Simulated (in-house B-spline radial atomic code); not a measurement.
# Ts³¹⁺: binding energies from hole states

Aim: binding energies of the shells of Ts³¹⁺, from runs with electrons taken out, set against the orbital energies of the parent.

Program: in-house B-spline radial atomic code version 1. Level of theory: Dirac-Hartree-Fock, average of configuration, Fermi nucleus, basis-set limit. These are calculated values, not measurements, unless marked.

## Step 1: The system

| Item | Value |
| --- | --- |
| element | tennessine (Z = 117) |
| charge | +31 |
| electrons | 86 |
| configuration | [Xe] 4f14 5d10 5f6 6s2 |
| Hamiltonian | Dirac-Coulomb |
| nucleus | Fermi, rms radius 6.129 fm |

Outer shells as boxes (Hund's rule):

[Xe] 4f14 5d10 5f6 6s2
```
[Xe] core
4f [↑↓][↑↓][↑↓][↑↓][↑↓][↑↓][↑↓]
5d [↑↓][↑↓][↑↓][↑↓][↑↓]
5f [↑ ][↑ ][↑ ][↑ ][↑ ][↑ ][  ]
6s [↑↓]
```

The boxes draw the filling by Hund's rule, which heavy ions in jj coupling don't follow; these runs average over all states of the configuration.

The configuration is taken from the isoelectronic series, and need not be the lowest at this charge.

Input settings:

```ini
Z = 117
electrons = 86.0
configuration = [Xe] 4f14 5d10 5f6 6s2
hamiltonian = dirac
method = hf
spin_polarised = False
nucleus = fermi
rms_radius = 6.128898200322215
mass_number = 294
atomic_mass = 294.21084
speed_of_light = 137.035999084
```

From the earlier run of the reference: total energy -53087.046052 hartree. Levels, eight at most:

| orbital | occupation | energy (eV) | <r> (bohr) |
| --- | --- | --- | --- |
| 5s1/2 | 2 | -1844.44 | 0.4101 |
| 5p1/2 | 2 | -1715.85 | 0.4140 |
| 5p3/2 | 4 | -1402.32 | 0.4895 |
| 5d3/2 | 4 | -1207.15 | 0.5032 |
| 5d5/2 | 6 | -1161.40 | 0.5232 |
| 5f5/2 | 2.57143 | -930.70 | 0.5474 |
| 6s1/2 | 2 | -924.06 | 0.7274 |
| 5f7/2 | 3.42857 | -919.28 | 0.5565 |

## Step 2: The 5s hole

The settings differ from step 1 so:

```diff
@@ -1,4 +1,4 @@
 Z = 117
-electrons = 86.0
-configuration = [Xe] 4f14 5d10 5f6 6s2
+electrons = 85.0
+configuration = 1s2 2s2 2p6 3s2 3p6 3d10 4s2 4p6 4d10 4f14 5s1 5p6 5d10 5f6 6s2
 hamiltonian = dirac
```

Results of the run (chosen fields of its result record, rounded):

```text
{
  "status": "converged",
  "iterations": 9,
  "energy [hartree]": {"total": -53019.3829254, "kinetic": 80097.3574496, "nuclear": -147980.923638, "coulomb": 15556.377839, "exact_exchange": -692.19457563},
  "breit [hartree]": {"gaunt": 105.6068, "retardation": -10.46428, "frequency_dependence": -3.083168},
  "qed [hartree]": {"uehling": -43.60858, "wichmann_kroll": 2.809219},
  "recoil [hartree]": 0.04417957,
  "orbitals [hartree, bohr; first row names the columns]": [
    ["name", "occ", "eps", "<r>"],
    ["1s1/2", 2.0, -8022.6032, 0.008987],
    ["2s1/2", 2.0, -1704.016, 0.036794],
    ["2p1/2", 2.0, -1666.2268, 0.028062],
    ["2p3/2", 4.0, -1150.4683, 0.042389],
    ["3s1/2", 2.0, -490.8863, 0.098337],
    ["3p1/2", 2.0, -471.48827, 0.090371],
    ["3p3/2", 4.0, -344.86567, 0.11578],
    ["3d3/2", 4.0, -313.72236, 0.098533],
    ["3d5/2", 6.0, -293.52277, 0.10524],
    ["4s1/2", 2.0, -169.27591, 0.21096],
    ["4p1/2", 2.0, -159.48716, 0.20574],
    ["4p3/2", 4.0, -122.28154, 0.25004],
    ["4d3/2", 4.0, -106.85753, 0.24083],
    ["4d5/2", 6.0, -101.1143, 0.25221],
    ["4f5/2", 6.0, -81.011673, 0.23105],
    ["4f7/2", 8.0, -79.30849, 0.23629],
    ["5s1/2", 1.0, -69.729163, 0.4101],
    ["5p1/2", 2.0, -64.749992, 0.41257],
    ["5p3/2", 4.0, -53.139453, 0.48748],
    ["5d3/2", 4.0, -46.039489, 0.49985],
    ["5d5/2", 6.0, -44.329906, 0.51942],
    ["5f5/2", 2.5714, -35.846326, 0.54084],
    ["5f7/2", 3.4286, -35.412697, 0.5497],
    ["6s1/2", 2.0, -35.287432, 0.71958]
  ],
  "sum_r [bohr^k]": {"-1": 1266.222, "1": 22.78577, "2": 10.07455},
  "energy_minus_base [hartree]": 67.6631263
}
```

Run time: 0.96 s. Hardware: 1 thread, shared host.

energy_minus_base is the energy less that of the reference run.

Radial density 4πr²n(r) and radial functions P(r) = rR(r):

| r (bohr) | 4πr²n | 5s1/2 | 5f7/2 |
| --- | --- | --- | --- |
| 0.00107 | 105.5 | 0.3718 | 0.0000 |
| 0.00162 | 146.1 | 0.4185 | 0.0000 |
| 0.00243 | 187.4 | 0.4396 | 0.0000 |
| 0.00366 | 218.7 | 0.4100 | 0.0000 |
| 0.00550 | 224.5 | 0.2951 | 0.0001 |
| 0.00828 | 202.3 | 0.0640 | 0.0004 |
| 0.0125 | 182.7 | -0.2691 | 0.0018 |
| 0.0187 | 207.1 | -0.5596 | 0.0073 |
| 0.0282 | 239.1 | -0.5281 | 0.0282 |
| 0.0424 | 208.5 | 0.0655 | 0.0962 |
| 0.0638 | 219.2 | 0.7918 | 0.2772 |
| 0.0960 | 233.6 | 0.4251 | 0.6218 |
| 0.144 | 170.2 | -0.9563 | 0.9445 |
| 0.217 | 186.9 | -0.6258 | 0.6524 |
| 0.327 | 87.18 | 1.5220 | -0.5700 |
| 0.492 | 68.43 | 1.6085 | -1.5428 |
| 0.740 | 22.58 | 0.3972 | -1.0680 |
| 1.11 | 1.188 | 0.0237 | -0.2357 |
| 1.67 | 0.003152 | 0.0004 | -0.0105 |
| 2.52 | 6.892e-08 | 0.0000 | 0.0000 |

Clear maxima of the radial density (full grid of the record): 0.0045, 0.028, 0.078, 0.22 bohr.

X-ray form factor of the spherical density:

| sinθ/λ (1/Å) | f (electrons) |
| --- | --- |
| 0 | 85.000 |
| 0.1 | 84.264 |
| 0.2 | 82.128 |
| 0.3 | 78.797 |
| 0.4 | 74.572 |
| 0.6 | 64.809 |
| 0.8 | 55.269 |
| 1 | 47.324 |
| 1.4 | 36.544 |
| 1.8 | 29.585 |
| 2.5 | 20.788 |
| 4 | 12.719 |
| 6 | 8.232 |

## Step 3: The 5p1/2 hole

In configurations, a minus sign after the shell means j = l − 1/2 and a plus sign j = l + 1/2; the count of electrons follows.

The settings differ from step 2 so:

```diff
@@ -2,3 +2,3 @@
 electrons = 85.0
-configuration = 1s2 2s2 2p6 3s2 3p6 3d10 4s2 4p6 4d10 4f14 5s1 5p6 5d10 5f6 6s2
+configuration = 1s2 2s2 2p6 3s2 3p6 3d10 4s2 4p6 4d10 4f14 5s2 5p-1 5p+4 5d10 5f6 6s2
 hamiltonian = dirac
```

From the record:

```text
{
  "status": "converged",
  "iterations": 9,
  "energy [hartree]": {"total": -53024.1089252, "kinetic": 80102.9742696, "nuclear": -147990.96014, "coulomb": 15556.4556759, "exact_exchange": -692.578730625},
  "breit [hartree]": {"gaunt": 105.5418, "retardation": -10.46358, "frequency_dependence": -3.089209},
  "qed [hartree]": {"uehling": -43.65494, "wichmann_kroll": 2.811333},
  "recoil [hartree]": 0.04440226,
  "orbitals [hartree, bohr; first row names the columns]": [
    ["name", "occ", "eps", "<r>"],
    ["1s1/2", 2.0, -8022.7465, 0.0089869],
    ["2s1/2", 2.0, -1704.0838, 0.036792],
    ["2p1/2", 2.0, -1666.2179, 0.028063],
    ["2p3/2", 4.0, -1150.4989, 0.042388],
    ["3s1/2", 2.0, -490.92605, 0.098323],
    ["3p1/2", 2.0, -471.44797, 0.090381],
    ["3p3/2", 4.0, -344.87188, 0.11578],
    ["3d3/2", 4.0, -313.71229, 0.098531],
    ["3d5/2", 6.0, -293.52425, 0.10524],
    ["4s1/2", 2.0, -169.32654, 0.21076],
    ["4p1/2", 2.0, -159.41507, 0.20595],
    ["4p3/2", 4.0, -122.29388, 0.25011],
    ["4d3/2", 4.0, -106.82429, 0.24075],
    ["4d5/2", 6.0, -101.11578, 0.25225],
    ["4f5/2", 6.0, -80.989279, 0.23101],
    ["4f7/2", 8.0, -79.302426, 0.23632],
    ["5s1/2", 2.0, -69.475115, 0.40883],
    ["5p1/2", 1.0, -64.989849, 0.41219],
    ["5p3/2", 4.0, -53.233517, 0.48697],
    ["5d3/2", 4.0, -45.934713, 0.50055],
    ["5d5/2", 6.0, -44.356507, 0.51916],
    ["5f5/2", 2.5714, -35.808837, 0.54133],
    ["5f7/2", 3.4286, -35.421826, 0.54955],
    ["6s1/2", 2.0, -35.312872, 0.72045]
  ],
  "sum_r [bohr^k]": {"-1": 1266.31, "1": 22.78228, "2": 10.07019},
  "energy_minus_base [hartree]": 62.9371265
}
```

It took 0.87 s on 1 thread, shared host.

## Step 4: The 5p3/2 hole

Input settings:

```ini
Z = 117
electrons = 85.0
configuration = 1s2 2s2 2p6 3s2 3p6 3d10 4s2 4p6 4d10 4f14 5s2 5p-2 5p+3 5d10 5f6 6s2
hamiltonian = dirac
method = hf
spin_polarised = False
nucleus = fermi
rms_radius = 6.128898200322215
mass_number = 294
atomic_mass = 294.21084
speed_of_light = 137.035999084
```

From the record:

```text
{
  "status": "converged",
  "iterations": 9,
  "energy [hartree]": {"total": -53035.5875981, "kinetic": 80158.6700035, "nuclear": -148076.468998, "coulomb": 15575.3092946, "exact_exchange": -693.097897863},
  "breit [hartree]": {"gaunt": 105.6529, "retardation": -10.46479, "frequency_dependence": -3.065429},
  "qed [hartree]": {"uehling": -43.68169, "wichmann_kroll": 2.813344},
  "recoil [hartree]": 0.04419809,
  "orbitals [hartree, bohr; first row names the columns]": [
    ["name", "occ", "eps", "<r>"],
    ["1s1/2", 2.0, -8022.2165, 0.0089871],
    ["2s1/2", 2.0, -1703.7367, 0.036793],
    ["2p1/2", 2.0, -1665.913, 0.028063],
    ["2p3/2", 4.0, -1150.1574, 0.04239],
    ["3s1/2", 2.0, -490.63169, 0.09833],
    ["3p1/2", 2.0, -471.20731, 0.090373],
    ["3p3/2", 4.0, -344.57634, 0.1158],
    ["3d3/2", 4.0, -313.44169, 0.098537],
    ["3d5/2", 6.0, -293.23878, 0.10524],
    ["4s1/2", 2.0, -169.0681, 0.21083],
    ["4p1/2", 2.0, -159.24427, 0.20578],
    ["4p3/2", 4.0, -122.03797, 0.25052],
    ["4d3/2", 4.0, -106.62474, 0.24098],
    ["4d5/2", 6.0, -100.87883, 0.25238],
    ["4f5/2", 6.0, -80.769735, 0.2312],
    ["4f7/2", 8.0, -79.063958, 0.23645],
    ["5s1/2", 2.0, -69.386745, 0.40873],
    ["5p1/2", 2.0, -64.754031, 0.41272],
    ["5p3/2", 3.0, -53.153521, 0.48715],
    ["5d3/2", 4.0, -45.954318, 0.50039],
    ["5d5/2", 6.0, -44.174809, 0.52027],
    ["5f5/2", 2.5714, -35.763908, 0.54199],
    ["5f7/2", 3.4286, -35.306995, 0.55105],
    ["6s1/2", 2.0, -35.263933, 0.72162]
  ],
  "sum_r [bohr^k]": {"-1": 1267.041, "1": 22.72949, "2": 10.01966},
  "energy_minus_base [hartree]": 51.4584536
}
```

It took 0.88 s on 1 thread, shared host.

## Step 5: The 5d3/2 hole

The settings differ from step 4 so:

```diff
@@ -2,3 +2,3 @@
 electrons = 85.0
-configuration = 1s2 2s2 2p6 3s2 3p6 3d10 4s2 4p6 4d10 4f14 5s2 5p-2 5p+3 5d10 5f6 6s2
+configuration = 1s2 2s2 2p6 3s2 3p6 3d10 4s2 4p6 4d10 4f14 5s2 5p6 5d-3 5d+6 5f6 6s2
 hamiltonian = dirac
```

From the record:

```text
{
  "status": "converged",
  "iterations": 9,
  "energy [hartree]": {"total": -53042.7576453, "kinetic": 80166.8844697, "nuclear": -148093.815049, "coulomb": 15578.0059867, "exact_exchange": -693.833053108},
  "breit [hartree]": {"gaunt": 105.6871, "retardation": -10.47467, "frequency_dependence": -3.080602},
  "qed [hartree]": {"uehling": -43.68155, "wichmann_kroll": 2.813385},
  "recoil [hartree]": 0.04420582,
  "orbitals [hartree, bohr; first row names the columns]": [
    ["name", "occ", "eps", "<r>"],
    ["1s1/2", 2.0, -8022.0948, 0.0089871],
    ["2s1/2", 2.0, -1703.7019, 0.036793],
    ["2p1/2", 2.0, -1665.8343, 0.028063],
    ["2p3/2", 4.0, -1150.1461, 0.04239],
    ["3s1/2", 2.0, -490.6165, 0.098327],
    ["3p1/2", 2.0, -471.17335, 0.090373],
    ["3p3/2", 4.0, -344.56735, 0.11578],
    ["3d3/2", 4.0, -313.39453, 0.098545],
    ["3d5/2", 6.0, -293.22296, 0.10524],
    ["4s1/2", 2.0, -169.05523, 0.21081],
    ["4p1/2", 2.0, -159.18747, 0.20581],
    ["4p3/2", 4.0, -122.03984, 0.25025],
    ["4d3/2", 4.0, -106.5509, 0.2413],
    ["4d5/2", 6.0, -100.85929, 0.25239],
    ["4f5/2", 6.0, -80.721843, 0.23119],
    ["4f7/2", 8.0, -79.036418, 0.23647],
    ["5s1/2", 2.0, -69.456285, 0.409],
    ["5p1/2", 2.0, -64.628219, 0.41256],
    ["5p3/2", 4.0, -53.125586, 0.48747],
    ["5d3/2", 3.0, -45.940295, 0.5002],
    ["5d5/2", 6.0, -44.252895, 0.52004],
    ["5f5/2", 2.5714, -35.654916, 0.54268],
    ["5f7/2", 3.4286, -35.326983, 0.55099],
    ["6s1/2", 2.0, -35.266046, 0.72144]
  ],
  "sum_r [bohr^k]": {"-1": 1267.189, "1": 22.71733, "2": 10.00425},
  "energy_minus_base [hartree]": 44.2884064
}
```

It took 0.88 s on 1 thread, shared host.

## Step 6: The 5d5/2 hole

The settings differ from step 5 so:

```diff
@@ -2,3 +2,3 @@
 electrons = 85.0
-configuration = 1s2 2s2 2p6 3s2 3p6 3d10 4s2 4p6 4d10 4f14 5s2 5p6 5d-3 5d+6 5f6 6s2
+configuration = 1s2 2s2 2p6 3s2 3p6 3d10 4s2 4p6 4d10 4f14 5s2 5p6 5d-4 5d+5 5f6 6s2
 hamiltonian = dirac
```

From the record:

```text
{
  "status": "converged",
  "iterations": 9,
  "energy [hartree]": {"total": -53044.4298173, "kinetic": 80171.9074039, "nuclear": -148104.512044, "coulomb": 15582.1090829, "exact_exchange": -693.934259727},
  "breit [hartree]": {"gaunt": 105.7068, "retardation": -10.4746, "frequency_dependence": -3.079312},
  "qed [hartree]": {"uehling": -43.6811, "wichmann_kroll": 2.813356},
  "recoil [hartree]": 0.04420464,
  "orbitals [hartree, bohr; first row names the columns]": [
    ["name", "occ", "eps", "<r>"],
    ["1s1/2", 2.0, -8022.0004, 0.0089871],
    ["2s1/2", 2.0, -1703.6202, 0.036794],
    ["2p1/2", 2.0, -1665.7672, 0.028064],
    ["2p3/2", 4.0, -1150.0522, 0.04239],
    ["3s1/2", 2.0, -490.55677, 0.098328],
    ["3p1/2", 2.0, -471.12158, 0.090373],
    ["3p3/2", 4.0, -344.50566, 0.11578],
    ["3d3/2", 4.0, -313.36309, 0.098536],
    ["3d5/2", 6.0, -293.14831, 0.10525],
    ["4s1/2", 2.0, -169.00332, 0.21081],
    ["4p1/2", 2.0, -159.16498, 0.20578],
    ["4p3/2", 4.0, -121.9838, 0.25027],
    ["4d3/2", 4.0, -106.5463, 0.24099],
    ["4d5/2", 6.0, -100.78355, 0.25273],
    ["4f5/2", 6.0, -80.688451, 0.23123],
    ["4f7/2", 8.0, -78.977841, 0.23648],
    ["5s1/2", 2.0, -69.427865, 0.40906],
    ["5p1/2", 2.0, -64.728499, 0.41295],
    ["5p3/2", 4.0, -53.027646, 0.48759],
    ["5d3/2", 4.0, -45.933884, 0.50061],
    ["5d5/2", 5.0, -44.21844, 0.51994],
    ["5f5/2", 2.5714, -35.7307, 0.54244],
    ["5f7/2", 3.4286, -35.234061, 0.5516],
    ["6s1/2", 2.0, -35.252406, 0.72168]
  ],
  "sum_r [bohr^k]": {"-1": 1267.281, "1": 22.7032, "2": 9.988198},
  "energy_minus_base [hartree]": 42.6162345
}
```

It took 0.88 s on 1 thread, shared host.

## Step 7: The 5f hole

The settings differ from step 6 so:

```diff
@@ -2,3 +2,3 @@
 electrons = 85.0
-configuration = 1s2 2s2 2p6 3s2 3p6 3d10 4s2 4p6 4d10 4f14 5s2 5p6 5d-4 5d+5 5f6 6s2
+configuration = 1s2 2s2 2p6 3s2 3p6 3d10 4s2 4p6 4d10 4f14 5s2 5p6 5d10 5f5 6s2
 hamiltonian = dirac
```

From the record:

```text
{
  "status": "converged",
  "iterations": 9,
  "energy [hartree]": {"total": -53053.1388856, "kinetic": 80180.913301, "nuclear": -148127.777993, "coulomb": 15589.3019465, "exact_exchange": -695.576140321},
  "breit [hartree]": {"gaunt": 105.7392, "retardation": -10.48073, "frequency_dependence": -3.080406},
  "qed [hartree]": {"uehling": -43.68029, "wichmann_kroll": 2.813306},
  "recoil [hartree]": 0.04420886,
  "orbitals [hartree, bohr; first row names the columns]": [
    ["name", "occ", "eps", "<r>"],
    ["1s1/2", 2.0, -8021.7961, 0.0089871],
    ["2s1/2", 2.0, -1703.4448, 0.036794],
    ["2p1/2", 2.0, -1665.5733, 0.028064],
    ["2p3/2", 4.0, -1149.8959, 0.042392],
    ["3s1/2", 2.0, -490.47573, 0.098333],
    ["3p1/2", 2.0, -471.02774, 0.090379],
    ["3p3/2", 4.0, -344.43382, 0.11579],
    ["3d3/2", 4.0, -313.26649, 0.098545],
    ["3d5/2", 6.0, -293.07555, 0.10525],
    ["4s1/2", 2.0, -168.95034, 0.21081],
    ["4p1/2", 2.0, -159.10195, 0.20578],
    ["4p3/2", 4.0, -121.93058, 0.25027],
    ["4d3/2", 4.0, -106.47997, 0.241],
    ["4d5/2", 6.0, -100.74601, 0.25241],
    ["4f5/2", 6.0, -80.621279, 0.23125],
    ["4f7/2", 8.0, -78.920809, 0.23651],
    ["5s1/2", 2.0, -69.410585, 0.40924],
    ["5p1/2", 2.0, -64.674721, 0.41304],
    ["5p3/2", 4.0, -53.070681, 0.48772],
    ["5d3/2", 4.0, -45.864201, 0.50083],
    ["5d5/2", 6.0, -44.162651, 0.52046],
    ["5f5/2", 2.1429, -35.695366, 0.54278],
    ["5f7/2", 2.8571, -35.26732, 0.55165],
    ["6s1/2", 2.0, -35.241266, 0.72179]
  ],
  "sum_r [bohr^k]": {"-1": 1267.48, "1": 22.68011, "2": 9.956976},
  "energy_minus_base [hartree]": 33.9071661
}
```

Run time: 0.89 s. Hardware: 1 thread, shared host.

## Step 8: The 6s hole

The settings differ from step 7 so:

```diff
@@ -2,3 +2,3 @@
 electrons = 85.0
-configuration = 1s2 2s2 2p6 3s2 3p6 3d10 4s2 4p6 4d10 4f14 5s2 5p6 5d10 5f5 6s2
+configuration = 1s2 2s2 2p6 3s2 3p6 3d10 4s2 4p6 4d10 4f14 5s2 5p6 5d10 5f6 6s1
 hamiltonian = dirac
```

From the record:

```text
{
  "status": "converged",
  "iterations": 9,
  "energy [hartree]": {"total": -53053.1091407, "kinetic": 80160.1570319, "nuclear": -148133.107414, "coulomb": 15615.4473056, "exact_exchange": -695.606064119},
  "breit [hartree]": {"gaunt": 105.6931, "retardation": -10.47558, "frequency_dependence": -3.081188},
  "qed [hartree]": {"uehling": -43.65145, "wichmann_kroll": 2.811655},
  "recoil [hartree]": 0.04418954,
  "orbitals [hartree, bohr; first row names the columns]": [
    ["name", "occ", "eps", "<r>"],
    ["1s1/2", 2.0, -8021.5689, 0.0089871],
    ["2s1/2", 2.0, -1703.1121, 0.036794],
    ["2p1/2", 2.0, -1665.2758, 0.028064],
    ["2p3/2", 4.0, -1149.5608, 0.04239],
    ["3s1/2", 2.0, -490.07524, 0.098336],
    ["3p1/2", 2.0, -470.64538, 0.090377],
    ["3p3/2", 4.0, -344.04812, 0.11579],
    ["3d3/2", 4.0, -312.88606, 0.098546],
    ["3d5/2", 6.0, -292.69289, 0.10525],
    ["4s1/2", 2.0, -168.57583, 0.21087],
    ["4p1/2", 2.0, -158.74273, 0.20582],
    ["4p3/2", 4.0, -121.58621, 0.25033],
    ["4d3/2", 4.0, -106.13805, 0.24108],
    ["4d5/2", 6.0, -100.40764, 0.25251],
    ["4f5/2", 6.0, -80.279526, 0.23135],
    ["4f7/2", 8.0, -78.580908, 0.23662],
    ["5s1/2", 2.0, -69.103976, 0.41031],
    ["5p1/2", 2.0, -64.405018, 0.41357],
    ["5p3/2", 4.0, -52.836716, 0.48812],
    ["5d3/2", 4.0, -45.666305, 0.50171],
    ["5d5/2", 6.0, -43.971614, 0.52139],
    ["5f5/2", 2.5714, -35.486366, 0.54463],
    ["5f7/2", 3.4286, -35.061274, 0.55357],
    ["6s1/2", 1.0, -35.150926, 0.72298]
  ],
  "sum_r [bohr^k]": {"-1": 1267.524, "1": 22.53555, "2": 9.752209},
  "energy_minus_base [hartree]": 33.936911
}
```

It took 0.88 s on 1 thread, shared host.

## Step 9: What the holes cost

| hole | ΔSCF (eV) | −ε of the parent (eV) | −ε less ΔSCF (eV) |
| --- | --- | --- | --- |
| 5s | 1841.21 | 1844.44 | 3.23 |
| 5p1/2 | 1712.61 | 1715.85 | 3.25 |
| 5p3/2 | 1400.26 | 1402.32 | 2.06 |
| 5d3/2 | 1205.15 | 1207.15 | 2.01 |
| 5d5/2 | 1159.65 | 1161.40 | 1.75 |
| 5f | 922.66 | - | - |
| 6s | 923.47 | 924.06 | 0.59 |

**Reading.** Relaxation of the remaining electrons brings each binding energy under −ε, by 3.2 eV for 5s and 0.59 eV for 6s. A dash stands where an open shell is averaged over j, so that no single parent level belongs to the hole. Values are for the free ion, measured from the vacuum level.
